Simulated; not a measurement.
# A workflow on C2H7AlO (SMILES C[CH2][AlH][OH])

We compute a series of 16 runs (PBE0/def2-SVP, UPBE0/def2-SVP, HF/def2-SVP, UHF/def2-SVP) of C2H7AlO and its partners. 

Program for the calculation: unnamed code.

## Step 1: The molecule

The species is C2H7AlO (11 atoms), meant as a singlet with charge 0. SMILES: `C[CH2][AlH][OH]`. Geometry: relaxed at PBE0-D4/def2-TZVP. This is one conformer, not always the lowest. The run starts from this shape.

Bond lengths: C1–C2 1.529 Å, C2–Al3 1.957 Å, Al3–O4 1.701 Å, C1–H5 1.094 Å, C1–H6 1.094 Å, C1–H7 1.094 Å, C2–H8 1.098 Å, C2–H9 1.098 Å, Al3–H10 1.582 Å, O4–H11 0.956 Å. Some angles: C1–C2–Al3 116.3°, C2–Al3–O4 121.1°, C1–C2–H8 110.2°, C1–C2–H9 110.2°, Al3–C2–H8 107.6°, Al3–C2–H9 107.6°, C2–C1–H5 111.7°, C2–C1–H6 112.3°, C2–C1–H7 111.7°, C2–Al3–H10 123.9°.

## Step 2: A structure relaxation at PBE0/def2-SVP (paw set gaussian, start density atoms) (run 1)

The input, input.yaml:

```yaml
basis:
  gaussian: {orbitals: def2-SVP}
crystal:
  periodic: [false, false, false]
  atoms:
    - {symbol: C, position_ang: [-1.111600, 0.829400, 0.106400]}
    - {symbol: C, position_ang: [0.175900, 0.388000, 0.802000]}
    - {symbol: Al, position_ang: [1.254500, -0.947900, -0.137800]}
    - {symbol: O, position_ang: [0.762600, -1.576800, -1.639300]}
    - {symbol: H, position_ang: [-1.791000, -0.011900, -0.058700]}
    - {symbol: H, position_ang: [-1.662600, 1.575000, 0.687600]}
    - {symbol: H, position_ang: [-0.910600, 1.273300, -0.872900]}
    - {symbol: H, position_ang: [-0.049300, -0.010000, 1.800700]}
    - {symbol: H, position_ang: [0.818800, 1.256800, 0.997900]}
    - {symbol: H, position_ang: [2.622300, -1.522700, 0.412400]}
    - {symbol: H, position_ang: [-0.043800, -1.310100, -2.077800]}
hamiltonian: {xc: {name: PBE0}}
relax: {}
```

Started as:

```sh
$ dft run input.yaml --threads 1 --pin off --max-ram 3480MiB --events-out events.jsonl --progress --plain --runs-dir runs
```

The program printed:

```text
Warning: RAYON_NUM_THREADS=1 ignored (pool sized by the plan → 1); use --threads N
The last accepted step is kept in runs//last_step.txt (removed where the run ends without a failure and the disk answers)
[... 59 lines left out ...]
Total energy: -10820.19207660 eV, -397.6347246254 hartree
[... 11 lines left out ...]
Dipole moment:    -0.322353     0.233317     0.020862 e Å
```

It took 27 s on 1 thread of AMD EPYC 7B13 (Zen 3), shared host; peak memory 0.2 GiB.

The path in brief:

```
step  energy from the first frame kept (eV)  largest force (eV/Å)
   1                                 0.0000                0.3016
   2                                -0.0088                0.1438
   3                                -0.0104                0.0640
   4                                -0.0108                0.0663
   5                                -0.0113                0.0631
   6                                -0.0114                0.0324
   7                                -0.0115                0.0052
```

After the run. Bond lengths: C1–C2 1.529 Å, C2–Al3 1.963 Å, Al3–O4 1.708 Å, C1–H5 1.102 Å, C1–H6 1.103 Å, C1–H7 1.102 Å, C2–H8 1.107 Å, C2–H9 1.107 Å, Al3–H10 1.585 Å, O4–H11 0.958 Å. Some angles: C1–C2–Al3 117.8°, C2–Al3–O4 122.8°, C1–C2–H8 110.4°, C1–C2–H9 110.4°, Al3–C2–H8 106.7°, Al3–C2–H9 106.7°, C2–C1–H5 111.9°, C2–C1–H6 112.4°, C2–C1–H7 111.9°, C2–Al3–H10 123.2°.

## Step 3: The doublet cation: a structure relaxation at UPBE0/def2-SVP (paw set gaussian, start density atoms) (run 2)

The input, in.yaml:

```yaml
crystal:
  periodic: [false, false, false]
  atoms:
    - {symbol: C, position_ang: [-1.111600, 0.829400, 0.106400]}
    - {symbol: C, position_ang: [0.175900, 0.388000, 0.802000]}
    - {symbol: Al, position_ang: [1.254500, -0.947900, -0.137800]}
    - {symbol: O, position_ang: [0.762600, -1.576800, -1.639300]}
    - {symbol: H, position_ang: [-1.791000, -0.011900, -0.058700]}
    - {symbol: H, position_ang: [-1.662600, 1.575000, 0.687600]}
    - {symbol: H, position_ang: [-0.910600, 1.273300, -0.872900]}
    - {symbol: H, position_ang: [-0.049300, -0.010000, 1.800700]}
    - {symbol: H, position_ang: [0.818800, 1.256800, 0.997900]}
    - {symbol: H, position_ang: [2.622300, -1.522700, 0.412400]}
    - {symbol: H, position_ang: [-0.043800, -1.310100, -2.077800]}
basis:
  gaussian:
    orbitals: def2-SVP
total_charge: 1
magnetization:
  spin_polarized: true
  initial_magnetization: 1
hamiltonian:
  xc: {name: PBE0}
relax: {}
```

Started as:

```sh
$ dft run in.yaml --threads 1 --pin off --max-ram 3480MiB --events-out events.jsonl --progress --plain --runs-dir runs
```

The program printed, cut to the lines that bear on the results:

```text
Warning: RAYON_NUM_THREADS=1 ignored (pool sized by the plan → 1); use --threads N
[... 1 set-up line as earlier in the session ...]
[... 109 lines left out ...]
Total energy: -10811.40014879 eV, -397.3116272380 hartree
[... 11 lines left out ...]
Dipole moment:     0.046134     0.078795     0.173082 e Å
```

Run time: 75 s. Hardware: 1 thread of AMD EPYC 7B13 (Zen 3), shared host; peak memory 0.27 GiB.

Steps, from the record of the run:

```
step  energy from the first frame kept (eV)  largest force (eV/Å)
   1                                 0.0000                4.2439
   2                                -0.4733                2.0933
   3                                -0.6689                0.8111
   4                                -0.7187                0.3389
   5                                -0.7560                0.4083
   6                                -0.7859                0.2725
   7                                -0.7892                1.0902
   8                                -0.8060                0.3734
   9                                -0.8042                1.1376
  10                                -0.8132                0.0962
  11                                -0.8143                0.0663
  12                                -0.8148                0.0519
  13                                -0.8149                0.0352
  14                                -0.8150                0.0141
  15                                -0.8150                0.0053
```

After the run. Bond lengths: C1–C2 1.472 Å, C2–Al3 2.198 Å, Al3–O4 1.629 Å, C1–H5 1.099 Å, C1–H6 1.117 Å, C1–H7 1.099 Å, C2–H8 1.105 Å, C2–H9 1.105 Å, Al3–H10 1.563 Å, O4–H11 0.954 Å. Some angles: C1–C2–Al3 113.4°, C2–Al3–O4 110.8°, C1–C2–H8 118.9°, C1–C2–H9 118.9°, Al3–C2–H8 92.3°, Al3–C2–H9 92.5°, C2–C1–H5 113.9°, C2–C1–H6 105.7°, C2–C1–H7 113.9°, C2–Al3–H10 106.4°.

Runs 3 to 11 aren't shown in full; the table further down has their settings and results.

## Step 4: C2H6AlO: the energy at UHF/def2-SVP (paw set gaussian, start density atoms) (run 12)

The input, input.yaml:

```yaml
crystal:
  periodic: [false, false, false]
  atoms:
    - {symbol: C, position_ang: [-1.125407, 0.838298, 0.105523]}
    - {symbol: C, position_ang: [0.164858, 0.387854, 0.789236]}
    - {symbol: Al, position_ang: [1.281810, -0.947831, -0.112370]}
    - {symbol: O, position_ang: [0.768530, -1.588815, -1.648175]}
    - {symbol: H, position_ang: [-1.815830, -0.002821, -0.062034]}
    - {symbol: H, position_ang: [-1.666290, 1.588102, 0.705937]}
    - {symbol: H, position_ang: [-0.931091, 1.290133, -0.879534]}
    - {symbol: H, position_ang: [-0.048302, -0.024192, 1.794346]}
    - {symbol: H, position_ang: [0.826487, 1.253291, 0.985683]}
    - {symbol: H, position_ang: [2.654235, -1.540818, 0.419689]}
basis:
  gaussian: {orbitals: def2-SVP}
magnetization: {spin_polarized: true, initial_magnetization: 1}
hamiltonian: {xc: hf}
```

Started as:

```sh
$ dft run input.yaml --threads 1 --pin off --max-ram 3480MiB --events-out events.jsonl --progress --plain --runs-dir runs
```

The program printed, cut to the lines that bear on the results:

```text
Warning: RAYON_NUM_THREADS=1 ignored (pool sized by the plan → 1); use --threads N
Functional definition: HF
  name "HF"
[...]
892 factors; integrals over basis functions are off by at most 1.4e-3 eV
[...]
mean field -10770.43941611 eV, -395.8063480760 hartree, gradient 1.4e-5 eV, S^2 0.756399; 3 other end points of the search recorded, 0 dependent functions left out
reference -10770.43941611 eV, -395.8063480760 hartree; 20, 19 occupied and 70, 71 virtual orbitals, 892 factors
Total energy: -10770.43941611 eV, -395.8063480760 hartree
```

It took 7.2 s on 1 thread of AMD EPYC 7B13 (Zen 3), shared host; peak memory 0.23 GiB.

Runs 13 to 15 aren't shown in full; the table further down has their settings and results.

## Step 5: C2H5: the energy at UHF/def2-SVP (paw set gaussian, start density atoms) (run 16)

The input, input.yaml:

```yaml
crystal:
  periodic: [false, false, false]
  atoms:
    - {symbol: C, position_ang: [-1.134843, 0.858906, 0.127906]}
    - {symbol: C, position_ang: [0.055861, 0.571530, 0.961840]}
    - {symbol: H, position_ang: [-1.754182, -0.037809, -0.034240]}
    - {symbol: H, position_ang: [-1.799345, 1.612745, 0.599213]}
    - {symbol: H, position_ang: [-0.861894, 1.264644, -0.859436]}
    - {symbol: H, position_ang: [0.014388, -0.167206, 1.766329]}
    - {symbol: H, position_ang: [0.949615, 1.197790, 0.901388]}
basis:
  gaussian: {orbitals: def2-SVP}
magnetization: {spin_polarized: true, initial_magnetization: 1}
hamiltonian: {xc: hf}
```

Started as:

```sh
$ dft run input.yaml --threads 1 --pin off --max-ram 3480MiB --events-out events.jsonl --progress --plain --runs-dir runs
```

The program printed:

```text
Warning: RAYON_NUM_THREADS=1 ignored (pool sized by the plan → 1); use --threads N
[... 2 set-up lines as earlier in the session ...]
  exchange = exact_x
  correlation = 0
556 factors; integrals over basis functions are off by at most 9.8e-4 eV
mean field evaluation 1: about -2135.7464 eV, gradient 1.5e1 eV
mean field evaluation 2: about -2135.7483 eV, gradient 1.5e1 eV
mean field evaluation 4: about -2137.2210 eV, gradient 1.8e0 eV
mean field evaluation 8: about -2137.2583 eV, gradient 1.0e-3 eV
mean field -2137.25831505 eV, -78.5427943925 hartree, gradient 9.8e-6 eV, S^2 0.762906; 0 other end points of the search recorded, 0 dependent functions left out
reference -2137.25831505 eV, -78.5427943925 hartree; 9, 8 occupied and 44, 45 virtual orbitals, 556 factors
Total energy: -2137.25831505 eV, -78.5427943925 hartree
```

Wall time 0.26 s (1 thread of AMD EPYC 7B13 (Zen 3), shared host).

## Step 6: All runs side by side

```
run                                                   level  broken bond      task   partner  energy (Eh)  wall time
  1   PBE0/def2-SVP (paw set gaussian, start density atoms)            –  optimise      base  -397.634725       27 s
  2  UPBE0/def2-SVP (paw set gaussian, start density atoms)            –  optimise    cation  -397.311627       75 s
  3  UPBE0/def2-SVP (paw set gaussian, start density atoms)            –  optimise     anion  -397.622649    1.7 min
  4  UPBE0/def2-SVP (paw set gaussian, start density atoms)      (11, 4)  optimise  fragment  -396.943632       28 s
  5  UPBE0/def2-SVP (paw set gaussian, start density atoms)       (7, 1)  optimise  fragment  -396.974705       85 s
  6  UPBE0/def2-SVP (paw set gaussian, start density atoms)       (3, 2)  optimise  fragment  -318.516142      5.7 s
  7  UPBE0/def2-SVP (paw set gaussian, start density atoms)       (3, 2)  optimise  fragment   -78.996363      7.2 s
  8     HF/def2-SVP (paw set gaussian, start density atoms)            –    energy      base  -396.448337      0.5 s
  9    UHF/def2-SVP (paw set gaussian, start density atoms)            –    energy    cation  -396.156047      1.6 s
 10    UHF/def2-SVP (paw set gaussian, start density atoms)            –    energy     anion  -396.419029      1.6 s
 11    UHF/def2-SVP (paw set gaussian, start density atoms)      (11, 4)    energy  fragment    -0.499278     0.04 s
 12    UHF/def2-SVP (paw set gaussian, start density atoms)      (11, 4)    energy  fragment  -395.806348      7.2 s
 13    UHF/def2-SVP (paw set gaussian, start density atoms)       (7, 1)    energy  fragment    -0.499278     0.04 s
 14    UHF/def2-SVP (paw set gaussian, start density atoms)       (7, 1)    energy  fragment  -395.820649      1.3 s
 15    UHF/def2-SVP (paw set gaussian, start density atoms)       (3, 2)    energy  fragment  -317.816266      0.2 s
 16    UHF/def2-SVP (paw set gaussian, start density atoms)       (3, 2)    energy  fragment   -78.542794     0.26 s
```

## Step 7: Outcome

```
                                                                                                                                     quantity         value
                                                                                                                   C2H5, run 16: total energy  -78.54279 Eh
                                                                                                                           C2H5, run 16: ⟨S²⟩         0.763
                                                        adiabatic electron affinity (to the doublet anion, no zero-point term), PBE0/def2-SVP     -0.329 eV
                         adiabatic electron affinity (to the doublet anion, shapes relaxed at PBE0/def2-SVP, no zero-point term), HF/def2-SVP     -0.798 eV
  dissociation energy of the H7–C1 bond into doublet H and doublet C2H6AlO (shapes relaxed at PBE0/def2-SVP, no zero-point term), HF/def2-SVP      3.494 eV
 dissociation energy of the H11–O4 bond into doublet H and doublet C2H6AlO (shapes relaxed at PBE0/def2-SVP, no zero-point term), HF/def2-SVP      3.883 eV
dissociation energy of the Al3–C2 bond into doublet AlH2O and doublet C2H5 (shapes relaxed at PBE0/def2-SVP, no zero-point term), HF/def2-SVP      2.429 eV
                                                       adiabatic ionisation energy (to the doublet cation, no zero-point term), PBE0/def2-SVP      8.792 eV
                        adiabatic ionisation energy (to the doublet cation, shapes relaxed at PBE0/def2-SVP, no zero-point term), HF/def2-SVP      7.954 eV
```

**Reading.** At PBE0/def2-SVP: the adiabatic electron affinity (to the doublet anion, no zero-point term) is −0.33 eV (−31.7 kJ/mol). A negative value puts this state of the anion above the relaxed parent: the electron is not bound at this level, and such a value depends on the basis. At HF/def2-SVP: the adiabatic electron affinity (to the doublet anion, shapes relaxed at PBE0/def2-SVP, no zero-point term) is −0.80 eV (−76.9 kJ/mol). At HF/def2-SVP: the dissociation energy of the H7–C1 bond into doublet H and doublet C2H6AlO (shapes relaxed at PBE0/def2-SVP, no zero-point term) is 3.49 eV (81 kcal/mol). At HF/def2-SVP: the dissociation energy of the H11–O4 bond into doublet H and doublet C2H6AlO (shapes relaxed at PBE0/def2-SVP, no zero-point term) is 3.88 eV (90 kcal/mol). At HF/def2-SVP: the dissociation energy of the Al3–C2 bond into doublet AlH2O and doublet C2H5 (shapes relaxed at PBE0/def2-SVP, no zero-point term) is 2.43 eV (234 kJ/mol). All runs together took 5.7 min, the longest 1.7 min.
